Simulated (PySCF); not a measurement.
# C₆H₆MoN₆ (+3): ligand-field states, part 2 of 2

PySCF 2.14.0. Atoms count from 0.

## 6. Ligand-field states: state-averaged CASSCF (bond length × 1.02)

Job settings and geometry (Å):

```
{"job": {"kind": "lf", "basis": {"metal": "x2c-TZVPall", "ligand": "x2c-SVPall"}, "nevpt": true, "reuse": true}, "charge": 3, "metal": "Mo", "open_shell": "d3"}
Mo     0.000000     0.000000     0.000000
N      0.000000     0.000000     2.152200
C      0.000000     0.000000     3.302200
H      0.000000     0.000000     4.382200
N      0.000000     0.000000    -2.152200
C      0.000000     0.000000    -3.302200
H      0.000000     0.000000    -4.382200
N      2.152200     0.000000     0.000000
C      3.302200     0.000000     0.000000
H      4.382200     0.000000     0.000000
N     -2.152200     0.000000     0.000000
C     -3.302200     0.000000     0.000000
H     -4.382200     0.000000     0.000000
N      0.000000     2.152200     0.000000
C      0.000000     3.302200     0.000000
H      0.000000     4.382200     0.000000
N     -0.000000    -2.152200     0.000000
C     -0.000000    -3.302200     0.000000
H     -0.000000    -4.382200     0.000000
```

With the program's defaults for keys left out, this is: state-averaged CASSCF of the metal d shell, SC-NEVPT2 on the averaged canonical orbitals, state-interaction spin-orbit coupling.

Output:

```text
basis functions 261, electrons 123, active (3e, 5o)
start from the orbitals of the previous structure
stage 1: DIIS on the effective Fock matrix, level shift 0.30
cycle   1  E = -4599.0891806856  dE = -4.599e+03  max|g| = 7.729e+00
cycle   2  E = -4602.2185875896  dE = -3.129e+00  max|g| = 6.890e-01
cycle   3  E = -4602.3180197375  dE = -9.943e-02  max|g| = 8.702e-02
cycle   4  E = -4602.3242223182  dE = -6.203e-03  max|g| = 3.112e-02
cycle   5  E = -4602.3257340913  dE = -1.512e-03  max|g| = 9.093e-03
cycle   6  E = -4602.3259186895  dE = -1.846e-04  max|g| = 2.358e-03
cycle   7  E = -4602.3259410536  dE = -2.236e-05  max|g| = 1.118e-03
cycle   8  E = -4602.3259458167  dE = -4.763e-06  max|g| = 6.303e-04
cycle   9  E = -4602.3259471158  dE = -1.299e-06  max|g| = 2.246e-04
cycle  10  E = -4602.3259473560  dE = -2.402e-07  max|g| = 1.213e-04
cycle  11  E = -4602.3259474025  dE = -4.646e-08  max|g| = 8.731e-05
cycle  12  E = -4602.3259474139  dE = -1.146e-08  max|g| = 5.197e-05
cycle  13  E = -4602.3259474170  dE = -3.105e-09  max|g| = 3.005e-05
cycle  14  E = -4602.3259474179  dE = -8.304e-10  max|g| = 1.911e-05
cycle  15  E = -4602.3259474182  dE = -3.020e-10  max|g| = 1.202e-05
cycle  16  E = -4602.3259474183  dE = -1.137e-10  max|g| = 7.617e-06
converged average energy = -4602.3259474183

 mult deg   label        CASSCF/cm-1   NEVPT2/cm-1
   4   1   4A2g                0.0           0.0
   2   2   2Eg             13363.8       11707.7
   2   3   2T1g            13820.5       12048.6
   2   3   2T2g            21254.3       18658.0
   4   3   4T2g            29542.7       32706.9
   4   3   4T1g            37054.6       38540.8
   2   1   2A1g            40096.5       41942.4
   2   3   2T2g            42280.1       43563.0
   2   3   2T1g            42678.2       43893.4
   2   2   2Eg             44170.3       45119.1
   2   3   2T1g            47727.9       47741.1
   2   3   2T2g            51929.7       50392.6
   2   1   2A2g            53748.8       52121.4
   2   2   2Eg             63385.1       60100.7
   4   3   4T1g            61602.8       66769.4
   2   3   2T1g            71586.8       75616.4
   2   3   2T2g            73371.5       76574.6
   2   3   2T1g            78129.8       80048.8
   2   3   2T2g            92284.2       90416.3
   2   2   2Eg            106069.2      110635.8

spin-orbit levels / cm-1
      0.00  x4  4A2g 1.00
  11675.81  x4  2Eg 0.98
  11967.99  x4  2T1g 0.97
  12146.93  x2  2T1g 1.00
  18680.32  x4  2T2g 0.98
  18897.61  x2  2T2g 1.00
  32476.73  x2  4T2g 1.00
  32635.89  x4  4T2g 0.99
  32882.25  x4  4T2g 0.99
  32924.72  x2  4T2g 1.00
  38462.81  x2  4T1g 0.98
  38593.33  x4  4T1g 0.99
  38647.64  x2  4T1g 0.99
  38674.08  x4  4T1g 0.99
  42052.17  x2  2A1g 0.96
  43511.57  x2  2T2g 0.99
  43572.65  x4  2T2g 0.95 2Eg 0.04
  43628.74  x2  2T1g 0.98
  44121.02  x4  2T1g 0.99
  45258.45  x4  2Eg 0.96 2T2g 0.04
```

It took 67 s on 1 thread of Arm Neoverse N1, shared host; peak memory 0.8 GiB.

Warnings kept with the result: strongly covalent, metal-shell active space is small for this complex.

From this job:

```
             quantity     value
spin-orbit constant ζ  708 cm⁻¹
```

Powder susceptibility:

```csv
T (K),χT (cm³ K/mol),μ(eff)
2,1.794,3.79
20,1.795,3.79
100,1.797,3.79
300,1.804,3.80
```

## 7. Ligand-field states: state-averaged CASSCF (bond length × 1.05)

Job settings and geometry (Å):

```
{"job": {"kind": "lf", "basis": {"metal": "x2c-TZVPall", "ligand": "x2c-SVPall"}, "nevpt": true, "reuse": true}, "charge": 3, "metal": "Mo", "open_shell": "d3"}
Mo     0.000000     0.000000     0.000000
N      0.000000     0.000000     2.215500
C      0.000000     0.000000     3.365500
H      0.000000     0.000000     4.445500
N      0.000000     0.000000    -2.215500
C      0.000000     0.000000    -3.365500
H      0.000000     0.000000    -4.445500
N      2.215500     0.000000     0.000000
C      3.365500     0.000000     0.000000
H      4.445500     0.000000     0.000000
N     -2.215500     0.000000     0.000000
C     -3.365500     0.000000     0.000000
H     -4.445500     0.000000     0.000000
N      0.000000     2.215500     0.000000
C      0.000000     3.365500     0.000000
H      0.000000     4.445500     0.000000
N     -0.000000    -2.215500     0.000000
C     -0.000000    -3.365500     0.000000
H     -0.000000    -4.445500     0.000000
```

Method: state-averaged CASSCF of the metal d shell, SC-NEVPT2 on the averaged canonical orbitals, state-interaction spin-orbit coupling.

Output:

```text
basis functions 261, electrons 123, active (3e, 5o)
start from the orbitals of the previous structure
stage 1: DIIS on the effective Fock matrix, level shift 0.30
cycle   1  E = -4601.0850109878  dE = -4.601e+03  max|g| = 4.593e+00
cycle   2  E = -4602.3091250808  dE = -1.224e+00  max|g| = 4.170e-01
cycle   3  E = -4602.3489879483  dE = -3.986e-02  max|g| = 5.871e-02
cycle   4  E = -4602.3517051412  dE = -2.717e-03  max|g| = 1.219e-02
cycle   5  E = -4602.3520564879  dE = -3.513e-04  max|g| = 3.092e-03
cycle   6  E = -4602.3520992688  dE = -4.278e-05  max|g| = 1.641e-03
cycle   7  E = -4602.3521070957  dE = -7.827e-06  max|g| = 7.379e-04
cycle   8  E = -4602.3521088231  dE = -1.727e-06  max|g| = 3.370e-04
cycle   9  E = -4602.3521092071  dE = -3.841e-07  max|g| = 1.477e-04
cycle  10  E = -4602.3521092690  dE = -6.189e-08  max|g| = 6.442e-05
cycle  11  E = -4602.3521092801  dE = -1.108e-08  max|g| = 2.738e-05
cycle  12  E = -4602.3521092822  dE = -2.059e-09  max|g| = 1.341e-05
cycle  13  E = -4602.3521092826  dE = -4.084e-10  max|g| = 6.932e-06
converged average energy = -4602.3521092826

 mult deg   label        CASSCF/cm-1   NEVPT2/cm-1
   4   1   4A2g                0.0           0.0
   2   2   2Eg             13717.1       12078.4
   2   3   2T1g            14219.8       12465.8
   2   3   2T2g            21515.5       19101.4
   4   3   4T2g            25100.0       27861.5
   4   3   4T1g            32601.8       33856.2
   2   1   2A1g            36044.3       37470.7
   2   3   2T2g            38213.5       39132.2
   2   3   2T1g            38681.9       39519.9
   2   2   2Eg             40234.0       40786.5
   2   3   2T1g            43721.4       43449.9
   2   3   2T2g            48338.2       46427.4
   2   1   2A2g            50000.5       48052.2
   2   2   2Eg             59667.3       56426.1
   4   3   4T1g            52985.1       57308.0
   2   3   2T1g            63107.3       66470.4
   2   3   2T2g            64808.9       67323.6
   2   3   2T1g            69855.8       71056.2
   2   3   2T2g            84254.1       81864.2
   2   2   2Eg             93343.0       96821.8

spin-orbit levels / cm-1
      0.00  x4  4A2g 1.00
  12033.60  x4  2Eg 0.97
  12370.73  x4  2T1g 0.97
  12575.37  x2  2T1g 1.00
  19103.61  x4  2T2g 0.98
  19362.07  x2  2T2g 0.99
  27633.32  x2  4T2g 1.00
  27802.87  x4  4T2g 0.99
  28052.15  x4  4T2g 0.98
  28094.52  x2  4T2g 1.00
  33831.94  x2  4T1g 0.97
  33945.69  x4  4T1g 0.99
  33947.00  x2  4T1g 0.99
  33976.59  x4  4T1g 0.99
  37595.25  x2  2A1g 0.96
  39080.07  x2  2T2g 0.99
  39152.66  x4  2T2g 0.95 2Eg 0.03
  39237.71  x2  2T1g 0.98
  39759.21  x4  2T1g 0.99
  40930.61  x4  2Eg 0.95 2T2g 0.04
```

It took 60 s on 1 thread of Arm Neoverse N1, shared host; peak memory 0.79 GiB.

Warnings kept with the result: strongly covalent, metal-shell active space is small for this complex.

In short:

```
             quantity     value
spin-orbit constant ζ  718 cm⁻¹
```

Powder susceptibility:

```
T (K)  χT (cm³ K/mol)  μ(eff)
    2           1.774    3.77
   20           1.775    3.77
  100           1.779    3.77
  300           1.787    3.78
```

## 8. Ligand-field states: state-averaged CASSCF (bond length × 1.09)

Job settings and geometry (Å):

```
{"job": {"kind": "lf", "basis": {"metal": "x2c-TZVPall", "ligand": "x2c-SVPall"}, "nevpt": true, "reuse": true}, "charge": 3, "metal": "Mo", "open_shell": "d3"}
Mo     0.000000     0.000000     0.000000
N      0.000000     0.000000     2.299900
C      0.000000     0.000000     3.449900
H      0.000000     0.000000     4.529900
N      0.000000     0.000000    -2.299900
C      0.000000     0.000000    -3.449900
H      0.000000     0.000000    -4.529900
N      2.299900     0.000000     0.000000
C      3.449900     0.000000     0.000000
H      4.529900     0.000000     0.000000
N     -2.299900     0.000000     0.000000
C     -3.449900     0.000000     0.000000
H     -4.529900     0.000000     0.000000
N      0.000000     2.299900     0.000000
C      0.000000     3.449900     0.000000
H      0.000000     4.529900     0.000000
N     -0.000000    -2.299900     0.000000
C     -0.000000    -3.449900     0.000000
H     -0.000000    -4.529900     0.000000
```

Level: state-averaged CASSCF of the metal d shell, SC-NEVPT2 on the averaged canonical orbitals, state-interaction spin-orbit coupling.

Output:

```text
basis functions 261, electrons 123, active (3e, 5o)
start from the orbitals of the previous structure
stage 1: DIIS on the effective Fock matrix, level shift 0.30
cycle   1  E = -4600.9235919663  dE = -4.601e+03  max|g| = 4.473e+00
cycle   2  E = -4602.3132227910  dE = -1.390e+00  max|g| = 4.251e-01
cycle   3  E = -4602.3632216343  dE = -5.000e-02  max|g| = 6.729e-02
cycle   4  E = -4602.3669047310  dE = -3.683e-03  max|g| = 1.284e-02
cycle   5  E = -4602.3673900072  dE = -4.853e-04  max|g| = 3.892e-03
cycle   6  E = -4602.3674519606  dE = -6.195e-05  max|g| = 2.067e-03
cycle   7  E = -4602.3674629581  dE = -1.100e-05  max|g| = 1.021e-03
cycle   8  E = -4602.3674652981  dE = -2.340e-06  max|g| = 4.722e-04
cycle   9  E = -4602.3674658161  dE = -5.179e-07  max|g| = 2.105e-04
cycle  10  E = -4602.3674658980  dE = -8.197e-08  max|g| = 9.351e-05
cycle  11  E = -4602.3674659156  dE = -1.758e-08  max|g| = 3.906e-05
cycle  12  E = -4602.3674659188  dE = -3.176e-09  max|g| = 1.898e-05
cycle  13  E = -4602.3674659194  dE = -6.594e-10  max|g| = 9.491e-06
converged average energy = -4602.3674659194

 mult deg   label        CASSCF/cm-1   NEVPT2/cm-1
   4   1   4A2g                0.0           0.0
   2   2   2Eg             14048.5       12439.7
   2   3   2T1g            14616.6       12897.8
   2   3   2T2g            21580.2       19404.8
   4   3   4T2g            20220.7       22568.1
   4   3   4T1g            27582.5       28696.4
   2   1   2A1g            31582.0       32576.6
   2   3   2T2g            33709.5       34273.3
   2   3   2T1g            34274.4       34730.5
   2   2   2Eg             35895.3       36047.4
   2   3   2T1g            39228.0       38716.0
   2   3   2T2g            44371.4       42162.4
   2   1   2A2g            45873.3       43617.6
   4   3   4T1g            43667.0       47009.8
   2   2   2Eg             55169.2       52335.2
   2   3   2T1g            53811.2       56476.4
   2   3   2T2g            55502.4       57228.3
   2   3   2T1g            60878.0       61292.4
   2   3   2T2g            75575.9       72623.3
   2   2   2Eg             79836.9       81823.4

spin-orbit levels / cm-1
      0.00  x4  4A2g 1.00
  12367.27  x4  2Eg 0.97
  12777.22  x4  2T1g 0.96
  13019.02  x2  2T1g 0.99
  19349.51  x4  2T2g 0.95
  19657.17  x2  2T2g 0.98
  22362.17  x2  4T2g 0.98
  22558.88  x4  4T2g 0.97
  22788.49  x4  4T2g 0.98
  22825.70  x2  4T2g 0.99
  28764.33  x2  4T1g 0.99
  28767.65  x2  4T1g 0.97
  28780.65  x4  4T1g 0.98
  28863.83  x4  4T1g 0.99
  32725.22  x2  2A1g 0.95
  34222.64  x2  2T2g 0.99
  34310.29  x4  2T2g 0.95 2Eg 0.03
  34424.77  x2  2T1g 0.98
  34979.70  x4  2T1g 0.99
  36195.45  x4  2Eg 0.95 2T2g 0.03
```

Wall time 61 s (1 thread of Arm Neoverse N1, shared host); peak memory 0.8 GiB.

In short:

```
             quantity     value
spin-orbit constant ζ  728 cm⁻¹
```

Powder susceptibility:

| T (K) | χT (cm³ K/mol) | μ(eff) |
| --- | --- | --- |
| 2 | 1.743 | 3.73 |
| 20 | 1.744 | 3.73 |
| 100 | 1.749 | 3.74 |
| 300 | 1.761 | 3.75 |

## 9. The runs side by side

From the NEVPT2 states (cm⁻¹; the spread is that of the fitted one-electron ligand-field levels):

```csv
step,setting,ground state,next state,orbital spread,Racah B,ζ,"μ(eff), 300 K"
2,as given,4A2g,2Eg at 11402,35578,572,700,3.81
3,bond length × 0.92,4A2g,2Eg at 9589,55076,480,654,3.84
4,bond length × 0.95,4A2g,2Eg at 10387,46904,519,675,3.83
5,bond length × 0.98,4A2g,2Eg at 11040,39772,553,692,3.82
6,bond length × 1.02,4A2g,2Eg at 11708,31803,590,708,3.80
7,bond length × 1.05,4A2g,2Eg at 12078,26844,614,718,3.78
8,bond length × 1.09,4A2g,2Eg at 12440,21354,644,728,3.75
```

## 10. Outcome

What follows sums up all 2 parts.

```
                                                         quantity       value
            spin-orbit constant ζ (step 2, state-averaged CASSCF)    700 cm⁻¹
ground multiplicity, μ(eff) at 300 K (step 2, 6 donors at 2.11 Å)  4, 3.81 μB
ground multiplicity, μ(eff) at 300 K (step 3, 6 donors at 1.94 Å)  4, 3.84 μB
ground multiplicity, μ(eff) at 300 K (step 4, 6 donors at 2.00 Å)  4, 3.83 μB
ground multiplicity, μ(eff) at 300 K (step 5, 6 donors at 2.07 Å)  4, 3.82 μB
ground multiplicity, μ(eff) at 300 K (step 6, 6 donors at 2.15 Å)  4, 3.80 μB
ground multiplicity, μ(eff) at 300 K (step 7, 6 donors at 2.22 Å)  4, 3.78 μB
ground multiplicity, μ(eff) at 300 K (step 8, 6 donors at 2.30 Å)  4, 3.75 μB
```

In words: In step 2, χT goes from 1.81 at 2 K to 1.81 cm³ K/mol at 300 K: nearly flat, so one level governs the whole range. The spread of the ligand-field levels runs from 21354 cm⁻¹ (bond length × 1.09) to 55076 cm⁻¹ (bond length × 0.92); μ(eff) at 300 K: 3.75 to 3.84 μB. The bonding is strongly covalent, and an active space of the metal's shell alone is small for it, so these values are rough.
